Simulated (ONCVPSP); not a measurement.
**Pseudopotential generation for nitrogen: ONCV, PBE**

Task: generate the file, and judge it by its errors in other configurations, its logarithmic derivatives, its ghosts and its cutoff.

The numbers are computed with ONCVPSP 4.0.1.1 (patched build) (PBE, scalar-relativistic, spin-unpolarised reference atom).

### 1 The atom and the settings

The settings as typed:

```
element                 : nitrogen (N, Z = 7)
type                    : optimised norm-conserving Vanderbilt (ONCV)
frozen core             : [He]
valence charge          : 5
reference configuration : 2s2 2p3
partial waves           : 2s: rc 1.15 bohr, ncon 3, nbas 7, qcut 5.3 1/bohr, 2 projectors, debl 2.2 Ha; 2p: rc 2.40 bohr, ncon 5, nbas 9, qcut 7.2 1/bohr, 2 projectors, debl 0.4 Ha; d scattering state at 0.23 Ha: rc 2.60 bohr, ncon 4, nbas 7, qcut 3.4 1/bohr, 1 projector
local potential         : polynomial inside 1.10 bohr (lpopt 3, dvloc0 2 Ha)
core correction         : Teter function fitted to the true core (icmod 2), fcfact 0.7
```

The outer shells as boxes (Hund's rule for the drawing; the calculation is spin-unpolarised):

```
[He] core
2s [↑↓]
2p [↑ ][↑ ][↑ ]
```

An earlier all-electron run gives the scale for the radii.

All-electron outer shells of the reference configuration (PBE, scalar-relativistic, ld1.x):

| shell | level (eV) | outermost node (bohr) | outermost maximum (bohr) |
| --- | --- | --- | --- |
| 1s | -384.72 | – | 0.15 |
| 2s | -18.58 | 0.32 | 1.02 |
| 2p | -7.09 | – | 0.98 |

### 2 Generating the potential

N.dat reads:

```
# ATOM AND REFERENCE CONFIGURATION
# atsym  z   nc   nv     iexc    psfile
  N 7.00    1    2        4      upf
#
#   n    l    f
    1    0    2.00
    2    0    2.00
    2    1    3.00
#
# PSEUDOPOTENTIAL AND OPTIMIZATION
# lmax
    2
#
#   l,   rc,      ep,       ncon, nbas, qcut
    0    1.15    0.00    3    7    5.30
    1    2.40    0.00    5    9    7.20
    2    2.60    0.23    4    7    3.40
#
# LOCAL POTENTIAL
# lloc, lpopt,  rc(5),   dvloc0
    4    3    1.10    2.00
#
# VANDERBILT-KLEINMAN-BYLANDER PROJECTORs
# l, nproj, debl
    0    2    2.20
    1    2    0.40
    2    1    3.20
#
# MODEL CORE CHARGE
# icmod, fcfact, rcfact
    2    0.70    0.60
#
# LOG DERIVATIVE ANALYSIS
# epsh1, epsh2, depsh
   -2.00    5.00    0.02
#
# OUTPUT GRID
# rlmax, drl
    6.00    0.01
#
# TEST CONFIGURATIONS
# ncnf
    4
# nvcnf
#   n    l    f
    2
    2    0    2.00
    2    1    2.00
#
    2
    2    0    2.00
    2    1    1.00
#
    2
    2    0    2.00
    2    1    0.00
#
    2
    2    0    1.00
    2    1    4.00
#
```

Started as:

```bash
$ oncvpsp.x < N.dat > N.out
```

The output, N.out (without the consistency checks and plot data):

```text
ONCVPSP  (Optimized Norm-Conservinng Vanderbilt PSeudopotential)
scalar-relativistic version 4.0.1.1, modified

#   n    l    f        energy (Ha)
    1    0    2.00    -1.4138222E+01
    2    0    2.00    -6.8290674E-01
    2    1    3.00    -2.6054783E-01

Reference configufation results
  iterations    23
  all-electron total energy (Ha)   -5.44530351D+01

Begin loop to  construct optimized pseudo wave functions
and semi-local pseudopoentials for all angular momenta

   Wellstate for l =  0  n =  4
     eigenvalue =   1.5171
     asymptotic potential =   2.0171
     half-point radius =  3.9246

Calculating optimized projector #   1

 for l=   0

    Fraction of norm inside rc  0.449404
    Optimizing pswf for qcut=   5.31 a_B^-1,  ecut=  14.12 Ha
    Residual kinetic energy error=  2.73D-03 Ha

    Energy error per electron        Cutoff
         Ha          eV             Ha
         0.01000     0.27211        8.98
         0.00100     0.02721       31.44
         0.00010     0.00272      107.09

Calculating optimized projector #   2

 for l=   0

    Fraction of norm inside rc  0.070134
    Optimizing pswf for qcut=   5.31 a_B^-1,  ecut=  14.12 Ha
    Residual kinetic energy error=  1.88D-03 Ha

    Energy error per electron        Cutoff
         Ha          eV             Ha
         0.01000     0.27211        5.27
         0.00100     0.02721       16.18
         0.00010     0.00272       41.02
         0.00001     0.00027      110.48

   Wellstate for l =  1  n =  3
     eigenvalue =   0.1395
     asymptotic potential =   0.6395
     half-point radius =  8.5708

Calculating optimized projector #   1

 for l=   1

    Fraction of norm inside rc  0.870301
    Optimizing pswf for qcut=   7.20 a_B^-1,  ecut=  25.94 Ha
    Residual kinetic energy error=  1.86D-08 Ha

    Energy error per electron        Cutoff
         Ha          eV             Ha
         0.01000     0.27211       11.75
         0.00100     0.02721       15.51
         0.00010     0.00272       18.56
         0.00001     0.00027       21.12

Calculating optimized projector #   2

 for l=   1

    Fraction of norm inside rc  0.077293
    Optimizing pswf for qcut=   7.20 a_B^-1,  ecut=  25.94 Ha
    Residual kinetic energy error=  2.19D-08 Ha

    Energy error per electron        Cutoff
         Ha          eV             Ha
         0.01000     0.27211        8.99
         0.00100     0.02721       13.48
         0.00010     0.00272       17.26
         0.00001     0.00027       20.28

   Wellstate for l =  2  n =  3
     eigenvalue =   0.2300
     asymptotic potential =   0.7300
     half-point radius =  7.9307

Calculating optimized projector #   1

 for l=   2

    Fraction of norm inside rc  0.061174
    Optimizing pswf for qcut=   3.40 a_B^-1,  ecut=   5.78 Ha
    Residual kinetic energy error=  3.85D-05 Ha

    Energy error per electron        Cutoff
         Ha          eV             Ha
         0.01000     0.27211        0.92
         0.00100     0.02721        2.71
         0.00010     0.00272        4.89
         0.00001     0.00027       11.37

Construct Vanderbilt / Kleinmman-Bylander projectors

B matrix Hermiticity error, ll=   0
   1   2   -9.5005E-05

  Orthonormal projector coefficients  2.0031E+02  2.4065E+00

B matrix Hermiticity error, ll=   1
   1   2    8.1267E-06

  Orthonormal projector coefficients -2.7276E+00 -5.3084E-01

Model core correction analysis
  based on d2Exc/dn_idn_j

d2excae - all-electron derivatives

   -5.195951D-02   -4.408260D-02
   -4.408555D-02   -4.150166D-02

d2excps - pseudofunction derivatives with no core correction

   -5.172591D-02   -4.534058D-02
   -4.534140D-02   -4.272851D-02

rms 2nd derivative error    1.086206E-03

amplitude prefactor, scale prefactor
   11.9800    1.1737

d2excps - pseudofunction derivatives with core correction

   -4.927876D-02   -4.538198D-02
   -4.538264D-02   -4.313997D-02

rms 2nd derivative error    1.819430E-03

Pseudoatom total energy   -9.550102

Diagnostic tests using Vanderbilt-Kleinman-Bylander pseudopotentials
  1 or more projectors used as specified by nproj input data

   l    rcore       rmatch      e in        delta e   norm test  slope test

   0   1.1507464   1.1856856  -0.6829067   0.0001141   1.0000396   1.0005847
   0   1.1507464   1.1856856   1.5170933   0.0001210   1.0003332   1.0003332

   1   2.4017691   2.4746921  -0.2605478  -0.0000003   1.0000252   1.0000279
   1   2.4017691   2.4746921   0.1394522   0.0000004   1.0000480   1.0000480

   2   2.6115779   2.6908711   0.2300000   0.0000014   1.0000006   1.0000006

 Testing for bound ghosts
   n   l    E NL Schr. Eq   E Basis Diag.   E Cutoff

   1   0       -0.682793       -0.668023    141.21

   2   1       -0.260548       -0.260382     68.55

 Testing for highly-localized positive-energy ghosts
       l    <radius>/rc     E Basis Diag.   E Cutoff

       0        0.514663       26.658122    141.21  WARNING - GHOST(+)

       0        0.719493       59.767300    141.21  WARNING - GHOST(+)

       0        0.667345      253.550675    141.21  WARNING - GHOST(+)

Test configuration 0

   n   l     f        eae           eps        diff
   1   0  2.0000  -14.13822183
   2   0  2.0000   -0.68290674   -0.68279268    1.14D-04
   2   1  3.0000   -0.26054783   -0.26054809   -2.65D-07

    Total energies and differences
      AE_ref= -5.44530351D+01  AE_tst= -5.44530351D+01  dif=  0.00D+00
      PS_ref= -9.55010183D+00  PS_tst= -9.55010183D+00  dif=  6.04D-14
      PSP excitation error= -6.04D-14

Test configuration 1

   n   l     f        eae           eps        diff
   1   0  2.0000  -14.76144207
   2   0  2.0000   -1.19296401   -1.19080883    2.16D-03
   2   1  2.0000   -0.76027961   -0.75227890    8.00D-03

    Total energies and differences
      AE_ref= -5.44530351D+01  AE_tst= -5.39535657D+01  dif=  4.99D-01
      PS_ref= -9.55010183D+00  PS_tst= -9.05350443D+00  dif=  4.97D-01
      PSP excitation error=  2.87D-03

Test configuration 2

   n   l     f        eae           eps        diff
   1   0  2.0000  -15.57681778
   2   0  2.0000   -1.80659260   -1.79289033    1.37D-02
   2   1  1.0000   -1.37852229   -1.34367899    3.48D-02

    Total energies and differences
      AE_ref= -5.44530351D+01  AE_tst= -5.28932188D+01  dif=  1.56D+00
      PS_ref= -9.55010183D+00  PS_tst= -8.01251795D+00  dif=  1.54D+00
      PSP excitation error=  2.22D-02

Test configuration 3

   n   l     f        eae           eps        diff
   1   0  2.0000  -16.56788995
   2   0  2.0000   -2.50354763   -2.46159506    4.20D-02

    Total energies and differences
      AE_ref= -5.44530351D+01  AE_tst= -5.11629894D+01  dif=  3.29D+00
      PS_ref= -9.55010183D+00  PS_tst= -6.34263121D+00  dif=  3.21D+00
      PSP excitation error=  8.26D-02

Test configuration 4

   n   l     f        eae           eps        diff
   1   0  2.0000  -14.16868230
   2   0  1.0000   -0.69934346   -0.70298036   -3.64D-03
   2   1  4.0000   -0.27594888   -0.27847392   -2.53D-03

    Total energies and differences
      AE_ref= -5.44530351D+01  AE_tst= -5.40301448D+01  dif=  4.23D-01
      PS_ref= -9.55010183D+00  PS_tst= -9.12669947D+00  dif=  4.23D-01
      PSP excitation error= -5.12D-04
```

Run time: 3.5 s. Hardware: 1 thread of Neoverse-N1, shared host.

All-electron and pseudo partial waves u(r) = r·R(r), from the program's wave files:

```csv
r (bohr),2s AE,2s PS,2p AE,2p PS
0.130,-0.3847,0.1439,0.1118,0.0397
0.260,-0.1539,0.2845,0.3029,0.1497
0.390,0.1875,0.4249,0.4775,0.3066
0.520,0.4817,0.5617,0.6104,0.4788
0.650,0.6921,0.6812,0.7016,0.6353
0.780,0.8207,0.7779,0.7553,0.7534
0.910,0.8824,0.8525,0.7784,0.8223
1.040,0.8945,0.8890,0.7785,0.8435
1.170,0.8724,0.8724,0.7623,0.8271
1.300,0.8286,0.8285,0.7350,0.7868
1.430,0.7719,0.7719,0.7008,0.7353
1.560,0.7089,0.7089,0.6624,0.6817
1.690,0.6440,0.6440,0.6221,0.6310
1.820,0.5801,0.5801,0.5813,0.5845
1.950,0.5191,0.5191,0.5410,0.5418
2.080,0.4619,0.4620,0.5019,0.5020
2.210,0.4093,0.4093,0.4644,0.4644
2.340,0.3614,0.3614,0.4289,0.4289
2.470,0.3181,0.3182,0.3955,0.3955
2.600,0.2794,0.2794,0.3642,0.3642
2.730,0.2449,0.2449,0.3350,0.3350
2.860,0.2142,0.2143,0.3079,0.3079
2.990,0.1872,0.1872,0.2828,0.2828
3.120,0.1633,0.1633,0.2596,0.2596
3.250,0.1423,0.1423,0.2381,0.2381
3.380,0.1239,0.1239,0.2184,0.2184
```

Densities times 4π (e/bohr³); a dash where the program caps the true core:

```csv
r (bohr),pseudo valence,true core,model core
0.130,2.731,–,47.61
0.390,4.228,13.49,10.85
0.650,5.063,0.5127,0.2856
0.910,4.205,0.02148,0.001169
1.170,2.612,0.0009575,3.951e-05
1.430,1.376,4.457e-05,2.422e-06
1.690,0.7087,2.151e-06,0
1.950,0.3733,1e-07,0
2.210,0.2011,0,0
2.470,0.1101,0,0
2.730,0.06128,0,0
2.990,0.03468,0,0
3.250,0.01995,0,0
```

### 3 Transferability, from the output's test configurations

Excitation and ionisation energies from 2s2 2p3, with the error of the potential.

| valence configuration | charge | ΔE all-electron (eV) | error AE − PS (meV) |
| --- | --- | --- | --- |
| 2s2 2p2 | +1 | 13.591 | +78 |
| 2s2 2p1 | +2 | 42.444 | +604 |
| 2s2 2p0 | +3 | 89.527 | +2248 |
| 2s1 2p4 | 0 | 11.507 | -14 |

### 4 Logarithmic derivatives

Taken from the files of the generation run. The phase is arctan(r·R′/R) of the radial function R, unwrapped, with energies in Ha. A pole is an energy at which the radial function vanishes at the test radius. The pseudo phase is shifted by a multiple of π to meet the all-electron one at the reference energy. Levels narrower than the energy grid can be missing from the poles. The last column is the largest difference on the grid between −0.5 and +0.5 Ha.

```tsv
channel	radius (bohr)	reference (Ha)	poles AE	poles PS	window around the reference with phases within 0.05 rad (Ha)	largest difference near zero (rad)
s	1.16	-0.68	2.63	2.63	the whole range	0.000
p	2.43	-0.26	-0.09, 2.50	-0.09, 2.53	below 3.7	0.000
d	2.64	0.23	1.53, 4.48	1.57, 4.30	below 2.1	0.000
```

Phases (rad) along the scan:

```
E (Ha)    d AE    d PS    p AE    p PS
 -1.98   1.355   1.355   1.302   1.302
 -1.62   1.332   1.332   1.261   1.261
 -1.26   1.300   1.300   1.194   1.194
 -0.90   1.253   1.253   1.056   1.056
 -0.54   1.175   1.175   0.478   0.478
 -0.18   1.020   1.020  -1.414  -1.414
  0.18   0.589   0.589  -1.855  -1.855
  0.54  -0.591  -0.589  -2.343  -2.343
  0.90  -1.247  -1.242  -3.602  -3.600
  1.26  -1.470  -1.463  -4.290  -4.289
  1.62  -1.600  -1.586  -4.507  -4.506
  1.98  -1.732  -1.698  -4.614  -4.612
  2.34  -2.007  -1.879  -4.685  -4.682
  2.70  -3.443  -2.625  -4.744  -4.739
  3.06  -4.357  -4.201  -4.806  -4.797
  3.42  -4.540  -4.507  -4.891  -4.869
  3.78  -4.621  -4.617  -5.057  -4.991
  4.14  -4.673  -4.686  -5.657  -5.307
  4.50  -4.714  -4.746  -7.148  -6.543
  4.86  -4.754  -4.821  -7.549  -7.387
```

### 5 Convergence and ghost test

From the same output: the cutoffs (Ha) at which the residual kinetic energy of the hardest occupied pseudo-wave falls to 1 and 0.1 mHa per electron are 31 Ha and 107 Ha.

The program's own ghost test: no bound ghost flagged; GHOST(+) flagged for s at 725.4 eV, s at 1626.4 eV, s at 6899.5 eV.

Cutoff (Ha) at which the first wave of each channel reaches a given error (Ha per electron):

| error | s | p | d |
| --- | --- | --- | --- |
| 1.0e-02 | 9.0 | 11.8 | 0.9 |
| 3.2e-03 | 13.6 | 13.6 | 1.6 |
| 1.0e-03 | 31.4 | 15.5 | 2.7 |
| 3.2e-04 | 90.4 | 17.1 | 3.8 |
| 1.0e-04 | 107.1 | 18.6 | 4.9 |
| 3.2e-05 | 149.6 | 19.8 | 6.0 |

### 6 Outcome

| quantity | value |
| --- | --- |
| cutoffs for 1 and 0.1 mHa per electron, occupied waves | 31 Ha and 107 Ha |
| bound ghosts | none found |
| GHOST(+) flags | s at 725 eV, s at 1626 eV (1 near or above the test basis's cutoff) |
| largest test error (AE − PS) | +2248 meV, for 2s2 2p0 |
| largest phase difference near zero energy, channels read | 0.000 rad |
| rms error of d²Exc/dn², without and with the model core | 1.09 and 1.82 mHa |

What this shows: The worst unpolarised test, 2s2 2p0, is off by 2248 meV on 89.5 eV; by total energies transferability rates as poor. That test lies far up in energy; among those under 40 eV, nearer to bonding, the largest error is 78 meV. It counts as of middling hardness, with 31 Ha needed at the looser tolerance. The tighter tolerance needs 107 Ha, and converged work needs a cutoff nearer that. At the looser tolerance the 2s wave is the slowest; 2p needs 16 Ha. It is free of bound ghosts as far as tested. Near zero energy the phases of the channels with partial waves agree within 0.001 rad. The program also flags highly localised states, GHOST(+) (s). These are tests on the free atom; a crystal test is still owed.
